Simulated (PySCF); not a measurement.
# CH4F3P3Si: runs on many settings, part 2 of 2

PySCF 2.14.0. Atoms count from 0. The steps go on from the part before.

### 4 Nuclear shieldings: mPW1PW91/pcSseg-1

The job: settings as JSON, then the geometry in Å.

```
{"job": {"kind": "nmr", "xc": "mPW1PW91", "basis": "pcSseg-1", "pop": false, "scf": {"guess": "vsap"}, "grid": 4}, "charge": 0, "multiplicity": 1}
F     -2.244513    -2.066372    -0.005115
C     -2.329276    -0.729664     0.001883
F     -2.570852    -0.351374    -1.260778
F     -3.421396    -0.415505     0.711623
P     -0.792930     0.033908     0.778170
P     -0.572279     1.611611    -0.685776
P      0.495400    -0.299029    -0.927910
Si     2.469685    -0.048551     0.168348
H      0.372574     2.296448     0.095646
H      2.387324     0.952904     1.239044
H      3.418993     0.378810    -0.859343
H      2.788468    -1.363874     0.718181
```

Method: GIAO mPW1PW91/pcSseg-1 NMR shielding, non-relativistic, gas phase.

What it wrote:

```text
final grid: 294088 points
cycle   1  E = -1652.1681671871  dE =  2.842e-01  |g| = 2.091e+00  |ddm| = 5.753e+00
cycle   2  E = -1648.3630959541  dE =  3.805e+00  |g| = 4.276e+00  |ddm| = 6.898e+00
cycle   3  E = -1653.3917198160  dE = -5.029e+00  |g| = 5.609e-01  |ddm| = 4.612e+00
cycle   4  E = -1653.4491210591  dE = -5.740e-02  |g| = 4.020e-01  |ddm| = 1.377e+00
cycle   5  E = -1653.4954324711  dE = -4.631e-02  |g| = 1.082e-01  |ddm| = 6.648e-01
cycle   6  E = -1653.4989375053  dE = -3.505e-03  |g| = 2.371e-02  |ddm| = 1.714e-01
cycle   7  E = -1653.4990790937  dE = -1.416e-04  |g| = 1.037e-02  |ddm| = 3.918e-02
cycle   8  E = -1653.4990996828  dE = -2.059e-05  |g| = 3.061e-03  |ddm| = 1.203e-02
cycle   9  E = -1653.4991012884  dE = -1.606e-06  |g| = 6.701e-04  |ddm| = 3.293e-03
cycle  10  E = -1653.4991013997  dE = -1.113e-07  |g| = 1.998e-04  |ddm| = 1.060e-03
cycle  11  E = -1653.4991014087  dE = -8.944e-09  |g| = 6.971e-05  |ddm| = 2.854e-04
cycle  12  E = -1653.4991014100  dE = -1.354e-09  |g| = 1.621e-05  |ddm| = 1.142e-04
cycle  13  E = -1653.4991014101  dE = -5.366e-11  |g| = 7.661e-06  |ddm| = 2.236e-05
converged SCF energy = -1653.4991014101

GIAO shielding tensors (ppm)
atom      isotropic    diamagn.    paramagn.     s11        s22        s33       span
  0 F      228.514     474.080    -245.566    136.466    223.894    325.181    188.715
  1 C       46.884     251.822    -204.938     37.559     40.723     62.372     24.812
  2 F      249.472     475.719    -226.247    166.955    255.385    326.075    159.120
  3 F      234.012     470.887    -236.874    141.086    230.240    330.712    189.626
  4 P      497.144     966.339    -469.195    315.428    351.810    824.194    508.766
  5 P      590.282     965.880    -375.598    423.654    521.644    825.548    401.893
  6 P      647.899     967.527    -319.628    431.577    628.747    883.374    451.797
  7 Si     396.435     879.695    -483.260    321.300    411.132    456.873    135.573
  8 H       31.168      30.678       0.490     23.020     26.354     44.129     21.109
  9 H       28.743      29.185      -0.443     24.250     27.401     34.576     10.326
 10 H       27.469      28.638      -1.169     23.388     24.684     34.334     10.946
 11 H       27.209      28.711      -1.502     22.973     24.605     34.049     11.076
```

Run time: 63 s. Hardware: 1 thread of Intel Xeon Platinum 8488C, shared host; peak memory 0.88 GiB.

This run: δ C1 139.2, F0 -65.8, P4 108.8, P5 15.7, H9 3.96, H8 0.60 ppm (means over like atoms).

### 5 NMR shieldings: X3LYP/pcSseg-1

The job: settings as JSON, then the geometry in Å.

```
{"job": {"kind": "nmr", "xc": "X3LYP", "basis": "pcSseg-1", "pop": false, "scf": {"max_cycle": 53}}, "charge": 0, "multiplicity": 1}
F     -1.795610    -1.653098    -0.004092
C     -1.863421    -0.583731     0.001506
F     -2.056682    -0.281099    -1.008622
F     -2.737117    -0.332404     0.569298
P     -0.634344     0.027126     0.622536
P     -0.457823     1.289289    -0.548621
P      0.396320    -0.239223    -0.742328
Si     1.975748    -0.038841     0.134678
H      0.298059     1.837158     0.076517
H      1.909859     0.762323     0.991235
H      2.735194     0.303048    -0.687474
H      2.230774    -1.091099     0.574545
```

With the program's defaults for keys left out, this is: GIAO X3LYP/pcSseg-1 NMR shielding, non-relativistic, gas phase.

What it wrote:

```text
final grid: 115216 points
cycle   1  E = -1652.0530239930  dE =  6.943e+00  |g| = 7.672e-01  |ddm| = 4.427e+00
cycle   2  E = -1652.0471949055  dE =  5.829e-03  |g| = 7.809e-01  |ddm| = 1.580e+00
cycle   3  E = -1652.1445024019  dE = -9.731e-02  |g| = 5.480e-02  |ddm| = 8.314e-01
cycle   4  E = -1652.1450241525  dE = -5.218e-04  |g| = 2.870e-02  |ddm| = 1.263e-01
cycle   5  E = -1652.1452033725  dE = -1.792e-04  |g| = 4.836e-03  |ddm| = 5.512e-02
cycle   6  E = -1652.1452082521  dE = -4.880e-06  |g| = 1.424e-03  |ddm| = 1.064e-02
cycle   7  E = -1652.1452086603  dE = -4.082e-07  |g| = 4.114e-04  |ddm| = 2.451e-03
cycle   8  E = -1652.1452086945  dE = -3.426e-08  |g| = 7.692e-05  |ddm| = 6.513e-04
cycle   9  E = -1652.1452086957  dE = -1.137e-09  |g| = 3.274e-05  |ddm| = 1.921e-04
cycle  10  E = -1652.1452086959  dE = -2.201e-10  |g| = 8.504e-06  |ddm| = 5.787e-05
converged SCF energy = -1652.1452086959

GIAO shielding tensors (ppm)
atom      isotropic    diamagn.    paramagn.     s11        s22        s33       span
  0 F      293.538     472.781    -179.244    218.551    319.819    342.243    123.692
  1 C      124.240     232.450    -108.210    116.444    123.806    132.469     16.025
  2 F      318.051     477.101    -159.050    283.176    304.991    365.987     82.811
  3 F      303.723     467.184    -163.461    237.461    330.807    342.901    105.440
  4 P      682.753     971.201    -288.448    442.456    568.067   1037.736    595.279
  5 P      736.589     969.930    -233.342    521.819    692.430    995.517    473.698
  6 P      888.645     972.733     -84.088    719.759    851.825   1094.350    374.591
  7 Si     409.291     887.833    -478.542    283.395    455.633    488.847    205.452
  8 H       40.021      37.194       2.828     28.460     32.328     59.276     30.816
  9 H       35.180      35.560      -0.380     28.650     33.544     43.346     14.696
 10 H       32.590      36.984      -4.394     25.817     27.990     43.961     18.144
 11 H       32.202      36.296      -4.093     26.024     27.996     42.587     16.563
```

Wall time 27 s (1 thread of Intel Xeon Platinum 8488C, shared host); peak memory 0.86 GiB.

It converged, yet the result is unsound: all coordinates were scaled by 0.8. Its HOMO lies at -6.64 eV, against -3.64 eV in step 3 (HSE06/STO-3G), a different level, so the two don't compare directly.

### 6 Ultraviolet spectrum: HF/def2-SVPD

The job: settings as JSON, then the geometry in Å.

```
{"job": {"kind": "uv", "xc": "HF", "basis": "def2-SVPD", "nstates": 1, "ntriplets": 5, "tda": false}, "charge": 0, "multiplicity": 1}
F     -2.244513    -2.066372    -0.005115
C     -2.329276    -0.729664     0.001883
F     -2.570852    -0.351374    -1.260778
F     -3.421396    -0.415505     0.711623
P     -0.792930     0.033908     0.778170
P     -0.572279     1.611611    -0.685776
P      0.495400    -0.299029    -0.927910
Si     2.469685    -0.048551     0.168348
H      0.372574     2.296448     0.095646
H      2.387324     0.952904     1.239044
H      3.418993     0.378810    -0.859343
H      2.788468    -1.363874     0.718181
```

Level: TDDFT HF/def2-SVPD, vertical, gas phase, core orbitals frozen in the response.

What it wrote:

```text
final grid: 115216 points
cycle   1  E = -1648.7945165767  dE =  1.318e+00  |g| = 9.252e-01  |ddm| = 4.144e+00
cycle   2  E = -1648.9443964822  dE = -1.499e-01  |g| = 5.706e-01  |ddm| = 1.605e+00
cycle   3  E = -1649.0035120831  dE = -5.912e-02  |g| = 7.846e-02  |ddm| = 6.406e-01
cycle   4  E = -1649.0064138328  dE = -2.902e-03  |g| = 2.484e-02  |ddm| = 2.579e-01
cycle   5  E = -1649.0067602773  dE = -3.464e-04  |g| = 5.400e-03  |ddm| = 8.306e-02
cycle   6  E = -1649.0067888103  dE = -2.853e-05  |g| = 2.088e-03  |ddm| = 2.796e-02
cycle   7  E = -1649.0067923189  dE = -3.509e-06  |g| = 7.387e-04  |ddm| = 8.701e-03
cycle   8  E = -1649.0067929979  dE = -6.790e-07  |g| = 2.406e-04  |ddm| = 4.879e-03
cycle   9  E = -1649.0067930679  dE = -7.000e-08  |g| = 8.747e-05  |ddm| = 1.461e-03
cycle  10  E = -1649.0067930741  dE = -6.228e-09  |g| = 3.163e-05  |ddm| = 3.589e-04
cycle  11  E = -1649.0067930750  dE = -9.172e-10  |g| = 9.035e-06  |ddm| = 1.371e-04
converged SCF energy = -1649.0067930750

Static polarisability (au): isotropic 110.266, principal 93.308 107.288 130.201

Singlet excitations
state   eV       nm        f      main configurations
  1   5.7893    214.2   0.01649   H->L+1 0.61, H->L 0.11, H->L+3 0.10

Triplet excitations (Tamm-Dancoff, eV): 4.6028 4.8625 4.9766 5.2455 5.5629
```

It took 13 s on 1 thread of Intel Xeon Platinum 8488C, shared host; peak memory 0.88 GiB.

Frontier orbitals and where they lie:

```tsv
orbital	eV	atoms
HOMO−3	-11.63	P6 25 %, P4 24 %, P5 20 %
HOMO−2	-10.84	P5 34 %, P4 28 %, P6 20 %
HOMO−1	-10.50	P5 30 %, P6 30 %, P4 27 %
HOMO	-9.92	P6 47 %, P5 19 %, P4 17 %
LUMO	2.02	Si7 50 %, P6 13 %, P4 8 %
LUMO+1	2.13	P5 36 %, P6 29 %, Si7 16 %
LUMO+2	2.34	P4 35 %, P5 34 %, P6 6 %
```

With each of the 1 states as a Gaussian band of 0.4 eV half-width at 1/e, the curve within the window shown has maxima at 215 nm (ε 670) L/(mol cm). Beyond the last state computed it falls off for lack of states. The curve at chosen wavelengths:

(nm, ε (L/mol/cm)): (204, 380), (205, 423), (207, 505), (208, 542), (210, 605), (211, 629), (212, 648), (214, 667), (215, 667), (217, 650), (218, 633), (219, 612), (221, 558), (222, 527), (224, 459), (225, 424), (226, 389), (228, 321), (229, 289), (231, 230), (232, 203), (233, 179), (235, 136), (236, 118), (238, 87), (239, 74)

Further results of this job:

```tsv
property	computed
dipole moment (D)	3.64
polarisability (Å³)	16.34
HOMO–LUMO gap (eV)	11.94
−ε(HOMO) (eV)	9.92
```

### 7 Run by run: NMR shifts

Shifts (ppm) of some atoms, chosen among heavy atoms and hydrogens apart, means over like atoms, with basis size and wall time:

```tsv
run	C1	H9	H8	F0	P4	P6	Si7	functions	time
HSE06/STO-3G	107.3	1.65	-0.77	-86.2	91.6	5.4	-67.4	60	13 s
mPW1PW91/pcSseg-1	139.2	3.96	0.60	-65.8	108.8	-41.9	-48.5	184	63 s
```

### 8 Results

This closing draws on all 2 parts.

```
                                                                quantity                                            value
                           largest coupling of the table (wB97X/cc-pVDZ)                         ¹J(F,C) F0–C1, -256.2 Hz
                                   ¹³C shifts against TMS (HSE06/STO-3G)                                        107.3 ppm
   ¹H shifts against TMS (HSE06/STO-3G, means over atoms taken as alike)                                  1.65, -0.77 ppm
¹⁹F shifts against CFCl3 (HSE06/STO-3G, means over atoms taken as alike)                                        -86.2 ppm
                                   ³¹P shifts against PH3 (HSE06/STO-3G)                              91.6, 18.9, 5.4 ppm
                                  ²⁹Si shifts against TMS (HSE06/STO-3G)                                        -67.4 ppm
                                           lowest singlet (HF/def2-SVPD)                      5.79 eV (214 nm), f = 0.016
                                                          lowest triplet                                          4.60 eV
                                                range of the shift of P6                                 -41.9 to 5.4 ppm
                                           property runs in this session  5, of which 0 failed and 2 gave unsound results
```

Single values in the summary come from the first run of each kind that ended normally (wB97X/cc-pVDZ; HSE06/STO-3G; HF/def2-SVPD), which need not be the best level. A minimal basis gives no usable values, so read them as a test of settings alone. Of the pairs tabulated at wB97X/cc-pVDZ, F0–C1 (mean over like pairs) couples most strongly (-256.2 Hz; Fermi contact -236.3 Hz). Density functionals describe couplings to fluorine poorly, F–F couplings above all, so those rows are rough. The first singlet state (HOMO→LUMO+1 0.61, HOMO→LUMO 0.11) lies at 5.79 eV and is weak. The lowest triplet lies 1.19 eV below the lowest singlet (triplets in Tamm-Dancoff, singlets in full TDDFT). Across the 2 runs the shift of P6 moves most, between -41.9 (mPW1PW91/pcSseg-1) and 5.4 ppm (HSE06/STO-3G). A minimal basis is unusable for shieldings, so that end is no result. Couplings from bases without tight functions are rough.
